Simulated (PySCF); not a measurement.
# H₅NO₂Si: electronic excitations at several levels of theory

How much do the electronic excitations of H₅NO₂Si (`N[SiH](O)O`) depend on the level of theory, and what does each level cost?

Computed with PySCF 2.14.0, with density-fitted response routines of our own, on a single molecule in the gas phase. Atoms count from 0, in the outputs and in this text.

## 1. The molecule as given

9 atoms, charge 0, multiplicity 1; geometry from: GFN2-xTB. The atoms were then displaced at random by about 0.01 Å, so the start is not that level's minimum.

Bonds of the start (Å): N0–Si1 1.75, Si1–O2 1.64, Si1–O3 1.60, N0–H4 1.01, N0–H5 0.97, Si1–H6 1.46, O2–H7 0.97, O3–H8 0.94.

## 2. Relaxing the molecule at PBE0-D3(BJ)/def2-SVP

Job settings and geometry (Å):

```
{"job": {"xc": "PBE0", "basis": "def2-SVP", "d3": "d3bj", "grid": 1, "shake": 0.01, "kind": "geom"}, "charge": 0, "multiplicity": 1}
N      1.307630     0.060750    -0.309510
Si    -0.300150    -0.141950     0.350090
O     -1.225760     1.137180    -0.098310
O     -0.926370    -1.471610    -0.270980
H      1.803690     0.909110    -0.088010
H      1.902610    -0.702030    -0.301620
H     -0.361640    -0.376810     1.787110
H     -0.878150     2.031420     0.049820
H     -1.264040    -1.463220    -1.152310
```

On the command line:

```bash
$ OMP_NUM_THREADS=1 python probes_run.py task.json out
```

The driver reads the jobs from task.json and runs them one after another.

Output:

```text
step   0  E = -497.21534945  max force = 0.043876
step   1  E = -497.22144855  max force = 0.009256
step   2  E = -497.22187767  max force = 0.002155
step   3  E = -497.22209720  max force = 0.003173
step   4  E = -497.22281091  max force = 0.012497
step   5  E = -497.22327596  max force = 0.018035
step   6  E = -497.22411135  max force = 0.010911
step   7  E = -497.22489243  max force = 0.001280
step   8  E = -497.22499501  max force = 0.001303
step   9  E = -497.22509876  max force = 0.002402
step  10  E = -497.22514437  max force = 0.001698
step  11  E = -497.22518403  max force = 0.000703
step  12  E = -497.22521150  max force = 0.000652
step  13  E = -497.22523339  max force = 0.000891
step  14  E = -497.22524575  max force = 0.000651
step  15  E = -497.22525312  max force = 0.000402
optimisation converged
```

Run time: 31 s. Hardware: 1 thread of Arm Neoverse V2, shared host; peak memory 0.37 GiB.

Step by step:

```csv
step,energy from step 0 (eV),largest force component (eV/Å)
0,0.0000,2.2562
1,-0.1660,0.4760
2,-0.1776,0.1108
3,-0.1836,0.1632
4,-0.2030,0.6426
5,-0.2157,0.9274
6,-0.2384,0.5611
7,-0.2597,0.0658
8,-0.2625,0.0670
9,-0.2653,0.1235
10,-0.2665,0.0873
11,-0.2676,0.0361
12,-0.2684,0.0335
13,-0.2690,0.0458
14,-0.2693,0.0335
15,-0.2695,0.0207
```

Distances of close pairs at the start and the end, largest changes first:

```csv
bond,before (Å),after (Å),change (Å)
Si1–O3,1.596,1.659,+0.064
N0–H5,0.967,1.015,+0.047
N0–Si1,1.750,1.727,-0.023
Si1–H6,1.457,1.479,+0.022
Si1–O2,1.641,1.660,+0.018
O3–H8,0.944,0.962,+0.018
O2–H7,0.971,0.962,-0.009
N0–H4,1.007,1.015,+0.007
```

The end geometry stands in the next job.

```csv
at the end point,value
point group (found at 0.08 Å tolerance),Cs
"rotational constants (GHz, main isotopes)","6.848, 6.230, 3.809"
dipole moment (D),3.27
```

## 3. TDDFT and polarisability: wB97X-D/def2-SVPD

Job settings and geometry (Å):

```
{"job": {"kind": "uv", "xc": "wB97X-D", "basis": "def2-SVPD", "ip": true}, "charge": 0, "multiplicity": 1}
N      1.214614     0.034116    -0.362824
Si    -0.276727    -0.096365     0.497918
O     -1.020185     1.382302     0.375921
O     -1.099825    -1.376527    -0.162973
H      1.815890     0.833170    -0.191624
H      1.771924    -0.797802    -0.526682
H     -0.253487    -0.383978     1.948986
H     -0.982116     1.791449    -0.493967
H     -1.119707    -1.406303    -1.124322
```

With the program's defaults for keys left out, this is: TDDFT wB97X-D/def2-SVPD, vertical, gas phase, core orbitals frozen in the response.

Output:

```text
coarse grid: 7960 points
cycle   1  E = -497.2939648557  dE =  3.306e-01  |g| = 9.190e-01  |ddm| = 3.281e+00
cycle   2  E = -497.2636006267  dE =  3.036e-02  |g| = 1.040e+00  |ddm| = 1.887e+00
cycle   3  E = -497.4580783824  dE = -1.945e-01  |g| = 6.203e-02  |ddm| = 8.254e-01
cycle   4  E = -497.4587096120  dE = -6.312e-04  |g| = 3.197e-02  |ddm| = 9.042e-02
cycle   5  E = -497.4589357589  dE = -2.261e-04  |g| = 6.916e-03  |ddm| = 7.968e-02
cycle   6  E = -497.4589484433  dE = -1.268e-05  |g| = 6.912e-04  |ddm| = 2.761e-02
cycle   7  E = -497.4589487918  dE = -3.485e-07  |g| = 1.911e-04  |ddm| = 1.207e-02
final grid: 72200 points
cycle   8  E = -497.5294020210  dE = -4.534e-05  |g| = 5.783e-03  |ddm| = 7.081e-02
cycle   9  E = -497.5294030453  dE = -1.024e-06  |g| = 5.781e-03  |ddm| = 1.355e-02
cycle  10  E = -497.5294096964  dE = -6.651e-06  |g| = 2.840e-04  |ddm| = 6.390e-03
cycle  11  E = -497.5294097515  dE = -5.511e-08  |g| = 7.723e-05  |ddm| = 1.301e-03
cycle  12  E = -497.5294097543  dE = -2.767e-09  |g| = 2.670e-05  |ddm| = 2.455e-04
cycle  13  E = -497.5294097545  dE = -2.119e-10  |g| = 1.420e-05  |ddm| = 6.496e-05
converged SCF energy = -497.5294097545

Static polarisability (au): isotropic 42.264, principal 41.028 41.944 43.821

Singlet excitations
state   eV       nm        f      main configurations
  1   7.0773    175.2   0.06075   H->L 0.80, H->L+2 0.14
  2   8.2477    150.3   0.04140   H-1->L 0.70, H->L+1 0.11
  3   8.2916    149.5   0.00325   H->L+1 0.73, H-1->L 0.09, H->L+4 0.08
  4   8.3340    148.8   0.02024   H->L+2 0.79, H->L 0.14
  5   8.6341    143.6   0.09479   H-2->L 0.58, H-1->L+1 0.25
  6   8.9923    137.9   0.00034   H->L+6 0.75, H->L+5 0.12
  7   9.2492    134.0   0.01379   H-4->L 0.23, H-1->L+1 0.19, H-2->L 0.11
  8   9.2521    134.0   0.02360   H-4->L 0.33, H-1->L+1 0.12, H-2->L+1 0.12
  9   9.3683    132.3   0.16214   H->L+3 0.71
 10   9.6161    128.9   0.00789   H->L+4 0.70

Triplet excitations (Tamm-Dancoff, eV): 6.8154 7.9314 7.9846 8.2122
Vertical ionisation energy (delta-SCF) = 10.4323 eV
```

Run time: 20 s. Hardware: 1 thread of Arm Neoverse V2, shared host; peak memory 0.6 GiB.

The orbitals next to the gap, with their largest atomic shares:

```csv
orbital,eV,atoms
HOMO−3,-12.12,"H6 27 %, Si1 26 %, O3 17 %"
HOMO−2,-11.60,"O3 36 %, O2 36 %, N0 11 %"
HOMO−1,-11.12,"O2 45 %, O3 44 %"
HOMO,-9.86,"N0 66 %, Si1 12 %, H6 6 %"
LUMO,1.72,"Si1 38 %, O2 13 %, O3 13 %"
LUMO+1,2.74,"O3 28 %, O2 24 %, H8 14 %"
LUMO+2,2.78,"O2 20 %, O3 15 %, H5 12 %"
```

With each of the 10 states as a Gaussian band of 0.4 eV half-width at 1/e, the curve within the window shown has maxima at 175 nm (ε 2,500), 145 nm (ε 5,500), 133 nm (ε 8,300) L/(mol cm). Beyond the last state computed it falls off for lack of states. The curve at chosen wavelengths:

```json
{"nm": "125", "ε (L/mol/cm)": "1284"}
{"nm": "128", "ε (L/mol/cm)": "4310"}
{"nm": "130", "ε (L/mol/cm)": "6769"}
{"nm": "133", "ε (L/mol/cm)": "8337"}
{"nm": "136", "ε (L/mol/cm)": "6756"}
{"nm": "138", "ε (L/mol/cm)": "5512"}
{"nm": "141", "ε (L/mol/cm)": "5042"}
{"nm": "143", "ε (L/mol/cm)": "5324"}
{"nm": "146", "ε (L/mol/cm)": "5436"}
{"nm": "149", "ε (L/mol/cm)": "4653"}
{"nm": "151", "ε (L/mol/cm)": "3775"}
{"nm": "154", "ε (L/mol/cm)": "2354"}
{"nm": "157", "ε (L/mol/cm)": "1232"}
{"nm": "159", "ε (L/mol/cm)": "776"}
{"nm": "162", "ε (L/mol/cm)": "559"}
{"nm": "165", "ε (L/mol/cm)": "826"}
{"nm": "167", "ε (L/mol/cm)": "1197"}
{"nm": "170", "ε (L/mol/cm)": "1852"}
{"nm": "173", "ε (L/mol/cm)": "2345"}
{"nm": "175", "ε (L/mol/cm)": "2460"}
{"nm": "178", "ε (L/mol/cm)": "2271"}
{"nm": "180", "ε (L/mol/cm)": "1960"}
{"nm": "183", "ε (L/mol/cm)": "1383"}
{"nm": "186", "ε (L/mol/cm)": "848"}
{"nm": "188", "ε (L/mol/cm)": "570"}
{"nm": "191", "ε (L/mol/cm)": "285"}
```

Further results of this job:

```csv
property,computed
dipole moment (D),3.03
polarisability (Å³),6.26
HOMO–LUMO gap (eV),11.58
−ε(HOMO) (eV),9.86
```

## 4. Ultraviolet spectrum: LC-wPBE/def2-SVPD

The job, as its differences from that of step 3:

```diff
@@ -1,2 +1,2 @@
-{"job": {"kind": "uv", "xc": "wB97X-D", "basis": "def2-SVPD", "ip": true}, "charge": 0, "multiplicity": 1}
+{"job": {"kind": "uv", "xc": "LC-wPBE", "basis": "def2-SVPD", "ip": true}, "charge": 0, "multiplicity": 1}
 N      1.214614     0.034116    -0.362824
```

With the program's defaults for keys left out, this is: TDDFT LC-wPBE/def2-SVPD, vertical, gas phase, core orbitals frozen in the response.

Output:

```text
coarse grid: 7960 points
cycle   1  E = -497.1544038108  dE =  3.143e-01  |g| = 8.850e-01  |ddm| = 3.286e+00
cycle   2  E = -497.1646945396  dE = -1.029e-02  |g| = 9.010e-01  |ddm| = 1.702e+00
cycle   3  E = -497.3075405998  dE = -1.428e-01  |g| = 6.033e-02  |ddm| = 6.861e-01
cycle   4  E = -497.3082360213  dE = -6.954e-04  |g| = 2.789e-02  |ddm| = 9.557e-02
cycle   5  E = -497.3084147419  dE = -1.787e-04  |g| = 8.126e-03  |ddm| = 7.190e-02
cycle   6  E = -497.3084314814  dE = -1.674e-05  |g| = 7.492e-04  |ddm| = 2.105e-02
cycle   7  E = -497.3084319342  dE = -4.528e-07  |g| = 1.848e-04  |ddm| = 9.527e-03
final grid: 72200 points
cycle   8  E = -497.3956558188  dE = -2.384e-05  |g| = 4.142e-03  |ddm| = 2.942e-02
cycle   9  E = -497.3956566828  dE = -8.641e-07  |g| = 3.816e-03  |ddm| = 8.712e-03
cycle  10  E = -497.3956596314  dE = -2.949e-06  |g| = 2.437e-04  |ddm| = 3.690e-03
cycle  11  E = -497.3956596375  dE = -6.122e-09  |g| = 1.623e-04  |ddm| = 8.936e-04
cycle  12  E = -497.3956596435  dE = -5.979e-09  |g| = 4.450e-05  |ddm| = 2.360e-04
cycle  13  E = -497.3956596442  dE = -6.594e-10  |g| = 7.751e-06  |ddm| = 1.245e-04
converged SCF energy = -497.3956596442

Static polarisability (au): isotropic 41.381, principal 40.095 41.212 42.835

Singlet excitations
state   eV       nm        f      main configurations
  1   7.4406    166.6   0.05636   H->L 0.69, H->L+2 0.20
  2   8.5382    145.2   0.02911   H-1->L 0.68, H-2->L+1 0.09, H-1->L+2 0.09
  3   8.7982    140.9   0.01835   H->L+1 0.64, H->L+4 0.17, H->L+9 0.10
  4   8.8623    139.9   0.04865   H-2->L 0.39, H-1->L+1 0.32
  5   8.9269    138.9   0.07223   H->L+2 0.62, H->L 0.18
  6   9.2055    134.7   0.00003   H->L+5 0.76
  7   9.4761    130.8   0.03508   H-4->L 0.47, H-2->L+1 0.20, H-4->L+2 0.09
  8   9.5745    129.5   0.00996   H-1->L+1 0.24, H-2->L 0.20, H-4->L+1 0.14
  9   9.8424    126.0   0.15087   H->L+3 0.65, H->L+6 0.13
 10  10.0169    123.8   0.20565   H->L+6 0.58

Triplet excitations (Tamm-Dancoff, eV): 6.9893 8.1243 8.2785 8.3791
Vertical ionisation energy (delta-SCF) = 10.5547 eV
```

Wall time 24 s (1 thread of Arm Neoverse V2, shared host); peak memory 0.59 GiB.

This run: HOMO -10.79 eV, LUMO 1.81 eV; lowest singlet 7.44 eV.

## 5. Ultraviolet spectrum: PBE0/6-31G*

The job, as its differences from that of step 4:

```diff
@@ -1,2 +1,2 @@
-{"job": {"kind": "uv", "xc": "LC-wPBE", "basis": "def2-SVPD", "ip": true}, "charge": 0, "multiplicity": 1}
+{"job": {"kind": "uv", "xc": "PBE0", "basis": "6-31G*"}, "charge": 0, "multiplicity": 1}
 N      1.214614     0.034116    -0.362824
```

Level: TDDFT PBE0/6-31G*, vertical, gas phase, core orbitals frozen in the response.

Output:

```text
coarse grid: 7960 points
cycle   1  E = -497.2999083281  dE =  4.267e-01  |g| = 9.707e-01  |ddm| = 2.631e+00
cycle   2  E = -497.1272899985  dE =  1.726e-01  |g| = 1.354e+00  |ddm| = 1.610e+00
cycle   3  E = -497.4787621873  dE = -3.515e-01  |g| = 8.709e-02  |ddm| = 1.008e+00
cycle   4  E = -497.4799514803  dE = -1.189e-03  |g| = 4.455e-02  |ddm| = 9.214e-02
cycle   5  E = -497.4803699076  dE = -4.184e-04  |g| = 6.880e-03  |ddm| = 3.755e-02
cycle   6  E = -497.4803811353  dE = -1.123e-05  |g| = 9.905e-04  |ddm| = 7.135e-03
cycle   7  E = -497.4803813784  dE = -2.431e-07  |g| = 1.281e-04  |ddm| = 1.254e-03
final grid: 72200 points
cycle   8  E = -497.4348876205  dE = -9.601e-06  |g| = 6.883e-03  |ddm| = 1.068e-02
cycle   9  E = -497.4348759116  dE =  1.171e-05  |g| = 1.024e-02  |ddm| = 1.220e-02
cycle  10  E = -497.4348975676  dE = -2.166e-05  |g| = 2.951e-04  |ddm| = 7.260e-03
cycle  11  E = -497.4348975814  dE = -1.384e-08  |g| = 1.371e-04  |ddm| = 2.923e-04
cycle  12  E = -497.4348975851  dE = -3.710e-09  |g| = 3.131e-05  |ddm| = 1.270e-04
cycle  13  E = -497.4348975854  dE = -2.283e-10  |g| = 4.056e-06  |ddm| = 3.141e-05
converged SCF energy = -497.4348975854

Static polarisability (au): isotropic 31.613, principal 30.094 31.752 32.993

Singlet excitations
state   eV       nm        f      main configurations
  1   7.6508    162.1   0.05295   H->L 0.86, H->L+2 0.12
  2   8.1953    151.3   0.00888   H->L+1 0.99
  3   8.5158    145.6   0.02860   H->L+2 0.83, H->L 0.12
  4   8.6524    143.3   0.01924   H-1->L 0.88
  5   9.0959    136.3   0.09645   H-2->L 0.49, H-1->L+1 0.37
  6   9.4299    131.5   0.02478   H-1->L+1 0.53, H-2->L 0.40
  7   9.5608    129.7   0.00067   H->L+3 0.95
  8   9.5777    129.5   0.00090   H-1->L+2 0.50, H-2->L+1 0.20, H-3->L 0.20
  9   9.9028    125.2   0.02317   H-3->L 0.56, H-1->L+2 0.21, H-3->L+2 0.09
 10  10.0344    123.6   0.01711   H-2->L+1 0.69, H-1->L+2 0.20

Triplet excitations (Tamm-Dancoff, eV): 7.0522 7.9332 8.0609 8.1229
```

Run time: 4.5 s. Hardware: 1 thread of Arm Neoverse V2, shared host; peak memory 0.4 GiB.

Key values: HOMO -7.49 eV, LUMO 1.65 eV; lowest singlet 7.65 eV.

## 6. Ultraviolet spectrum: PBE0/def2-SVP

The job, as its differences from that of step 5:

```diff
@@ -1,2 +1,2 @@
-{"job": {"kind": "uv", "xc": "PBE0", "basis": "6-31G*"}, "charge": 0, "multiplicity": 1}
+{"job": {"kind": "uv", "xc": "PBE0", "basis": "def2-SVP"}, "charge": 0, "multiplicity": 1}
 N      1.214614     0.034116    -0.362824
```

Level: TDDFT PBE0/def2-SVP, vertical, gas phase, core orbitals frozen in the response.

Output:

```text
coarse grid: 7960 points
cycle   1  E = -496.9735219411  dE =  3.996e-01  |g| = 9.715e-01  |ddm| = 2.877e+00
cycle   2  E = -496.8054113554  dE =  1.681e-01  |g| = 1.348e+00  |ddm| = 1.723e+00
cycle   3  E = -497.1508387279  dE = -3.454e-01  |g| = 8.405e-02  |ddm| = 1.082e+00
cycle   4  E = -497.1519206104  dE = -1.082e-03  |g| = 4.364e-02  |ddm| = 9.324e-02
cycle   5  E = -497.1523204448  dE = -3.998e-04  |g| = 6.606e-03  |ddm| = 3.840e-02
cycle   6  E = -497.1523304704  dE = -1.003e-05  |g| = 1.018e-03  |ddm| = 7.072e-03
cycle   7  E = -497.1523307100  dE = -2.395e-07  |g| = 1.487e-04  |ddm| = 1.395e-03
final grid: 72200 points
cycle   8  E = -497.2203748745  dE = -1.279e-05  |g| = 7.371e-03  |ddm| = 1.417e-02
cycle   9  E = -497.2203615379  dE =  1.334e-05  |g| = 1.100e-02  |ddm| = 1.340e-02
cycle  10  E = -497.2203858508  dE = -2.431e-05  |g| = 2.127e-04  |ddm| = 8.077e-03
cycle  11  E = -497.2203858584  dE = -7.652e-09  |g| = 1.216e-04  |ddm| = 2.874e-04
cycle  12  E = -497.2203858612  dE = -2.771e-09  |g| = 3.227e-05  |ddm| = 1.156e-04
cycle  13  E = -497.2203858614  dE = -2.354e-10  |g| = 4.685e-06  |ddm| = 3.179e-05
converged SCF energy = -497.2203858614

Static polarisability (au): isotropic 32.247, principal 30.728 32.232 33.780

Singlet excitations
state   eV       nm        f      main configurations
  1   7.3929    167.7   0.04415   H->L 0.91
  2   8.3350    148.8   0.01303   H->L+2 0.85, H->L+1 0.12
  3   8.4257    147.2   0.01959   H->L+1 0.77, H->L+2 0.11, H->L 0.08
  4   8.4804    146.2   0.01725   H-1->L 0.89
  5   8.9328    138.8   0.08273   H-2->L 0.70, H-1->L+2 0.16
  6   9.1014    136.2   0.00039   H->L+3 0.94
  7   9.3965    131.9   0.02000   H-1->L+2 0.58, H-2->L 0.20
  8   9.4774    130.8   0.00489   H-3->L 0.47, H-1->L+1 0.20, H-2->L+2 0.16
  9   9.7210    127.5   0.02296   H-1->L+1 0.50, H-3->L 0.28
 10   9.9013    125.2   0.01350   H-4->L 0.55, H->L+4 0.24

Triplet excitations (Tamm-Dancoff, eV): 6.8716 7.9427 8.0101 8.2030
```

Wall time 5.4 s (1 thread of Arm Neoverse V2, shared host); peak memory 0.44 GiB.

In short: HOMO -7.53 eV, LUMO 1.32 eV; lowest singlet 7.39 eV.

## 7. Ultraviolet spectrum: PBE0/def2-TZVP

The job, as its differences from that of step 6:

```diff
@@ -1,2 +1,2 @@
-{"job": {"kind": "uv", "xc": "PBE0", "basis": "def2-SVP"}, "charge": 0, "multiplicity": 1}
+{"job": {"kind": "uv", "xc": "PBE0", "basis": "def2-TZVP"}, "charge": 0, "multiplicity": 1}
 N      1.214614     0.034116    -0.362824
```

With the program's defaults for keys left out, this is: TDDFT PBE0/def2-TZVP, vertical, gas phase, core orbitals frozen in the response.

Output:

```text
coarse grid: 7960 points
cycle   1  E = -497.4128758157  dE =  3.962e-01  |g| = 1.022e+00  |ddm| = 2.179e+00
cycle   2  E = -497.1834685498  dE =  2.294e-01  |g| = 1.520e+00  |ddm| = 1.450e+00
cycle   3  E = -497.5967665542  dE = -4.133e-01  |g| = 9.443e-02  |ddm| = 9.637e-01
cycle   4  E = -497.5978466751  dE = -1.080e-03  |g| = 5.791e-02  |ddm| = 7.748e-02
cycle   5  E = -497.5985004837  dE = -6.538e-04  |g| = 7.558e-03  |ddm| = 3.456e-02
cycle   6  E = -497.5985121224  dE = -1.164e-05  |g| = 1.303e-03  |ddm| = 5.510e-03
cycle   7  E = -497.5985124805  dE = -3.581e-07  |g| = 3.343e-04  |ddm| = 1.450e-03
final grid: 72200 points
cycle   8  E = -497.5929564003  dE = -3.107e-05  |g| = 7.649e-03  |ddm| = 1.498e-02
cycle   9  E = -497.5929418581  dE =  1.454e-05  |g| = 1.155e-02  |ddm| = 9.652e-03
cycle  10  E = -497.5929669171  dE = -2.506e-05  |g| = 4.207e-04  |ddm| = 6.051e-03
cycle  11  E = -497.5929669383  dE = -2.119e-08  |g| = 2.495e-04  |ddm| = 3.408e-04
cycle  12  E = -497.5929669494  dE = -1.103e-08  |g| = 4.198e-05  |ddm| = 1.566e-04
cycle  13  E = -497.5929669497  dE = -3.469e-10  |g| = 7.707e-06  |ddm| = 2.897e-05
converged SCF energy = -497.5929669497

Static polarisability (au): isotropic 38.405, principal 36.745 38.190 40.279

Singlet excitations
state   eV       nm        f      main configurations
  1   7.0379    176.2   0.05343   H->L 0.91
  2   7.8731    157.5   0.01182   H->L+2 0.55, H->L+1 0.44
  3   7.9814    155.3   0.02228   H->L+1 0.49, H->L+2 0.40
  4   8.1910    151.4   0.01961   H-1->L 0.90
  5   8.6491    143.3   0.08352   H-2->L 0.65, H-1->L+2 0.13, H-1->L+1 0.10
  6   8.7431    141.8   0.00208   H->L+3 0.98
  7   9.0297    137.3   0.01350   H-1->L+2 0.36, H-1->L+1 0.27, H-2->L 0.24
  8   9.1388    135.7   0.00071   H-1->L+1 0.28, H-4->L 0.23, H-1->L+2 0.22
  9   9.3466    132.7   0.03764   H-4->L 0.40, H-1->L+1 0.18, H-1->L+2 0.15
 10   9.3509    132.6   0.08879   H->L+4 0.79

Triplet excitations (Tamm-Dancoff, eV): 6.5885 7.5000 7.7379 7.8090
```

It took 13 s on 1 thread of Arm Neoverse V2, shared host; peak memory 0.66 GiB.

Key values: HOMO -7.81 eV, LUMO 0.63 eV; lowest singlet 7.04 eV.

## 8. Excited states and response: PBE0/aug-cc-pVDZ

The job, as its differences from that of step 7:

```diff
@@ -1,2 +1,2 @@
-{"job": {"kind": "uv", "xc": "PBE0", "basis": "def2-TZVP"}, "charge": 0, "multiplicity": 1}
+{"job": {"kind": "uv", "xc": "PBE0", "basis": "aug-cc-pVDZ"}, "charge": 0, "multiplicity": 1}
 N      1.214614     0.034116    -0.362824
```

Method: TDDFT PBE0/aug-cc-pVDZ, vertical, gas phase, core orbitals frozen in the response.

Output:

```text
coarse grid: 7960 points
cycle   1  E = -497.3245915732  dE =  4.348e-01  |g| = 9.581e-01  |ddm| = 6.062e+00
cycle   2  E = -497.0928504353  dE =  2.317e-01  |g| = 1.450e+00  |ddm| = 2.927e+00
cycle   3  E = -497.4987326385  dE = -4.059e-01  |g| = 9.077e-02  |ddm| = 1.738e+00
cycle   4  E = -497.4998096865  dE = -1.077e-03  |g| = 5.460e-02  |ddm| = 1.941e-01
cycle   5  E = -497.5004447234  dE = -6.350e-04  |g| = 5.971e-03  |ddm| = 7.763e-02
cycle   6  E = -497.5004528401  dE = -8.117e-06  |g| = 6.962e-04  |ddm| = 1.082e-02
final grid: 72200 points
cycle   7  E = -497.5051127258  dE = -1.313e-05  |g| = 7.374e-03  |ddm| = 4.568e-02
cycle   8  E = -497.5050964386  dE =  1.629e-05  |g| = 1.159e-02  |ddm| = 2.390e-02
cycle   9  E = -497.5051239096  dE = -2.747e-05  |g| = 3.169e-04  |ddm| = 1.463e-02
cycle  10  E = -497.5051239250  dE = -1.542e-08  |g| = 1.766e-04  |ddm| = 7.353e-04
cycle  11  E = -497.5051239312  dE = -6.137e-09  |g| = 3.914e-05  |ddm| = 2.573e-04
cycle  12  E = -497.5051239315  dE = -3.555e-10  |g| = 5.870e-06  |ddm| = 8.388e-05
converged SCF energy = -497.5051239315

Static polarisability (au): isotropic 43.725, principal 42.578 43.029 45.567

Singlet excitations
state   eV       nm        f      main configurations
  1   6.2396    198.7   0.05551   H->L 0.93
  2   7.0499    175.9   0.00412   H->L+1 0.94
  3   7.0835    175.0   0.01167   H->L+2 0.97
  4   7.4687    166.0   0.02010   H-1->L 0.91
  5   7.7554    159.9   0.07334   H->L+3 0.96
  6   7.8390    158.2   0.00922   H->L+4 0.83, H->L+5 0.12
  7   7.9111    156.7   0.07358   H-2->L 0.74, H-1->L+2 0.16
  8   8.2183    150.9   0.00305   H->L+5 0.82, H->L+4 0.13
  9   8.2730    149.9   0.00566   H-1->L+2 0.67, H-2->L 0.17
 10   8.3216    149.0   0.02460   H->L+6 0.78, H-1->L+1 0.11

Triplet excitations (Tamm-Dancoff, eV): 5.9383 6.7779 7.0087 7.2395
```

It took 11 s on 1 thread of Arm Neoverse V2, shared host; peak memory 0.63 GiB.

In short: HOMO -7.85 eV, LUMO -0.42 eV; lowest singlet 6.24 eV.

(Part 1 of 2 ends here.)
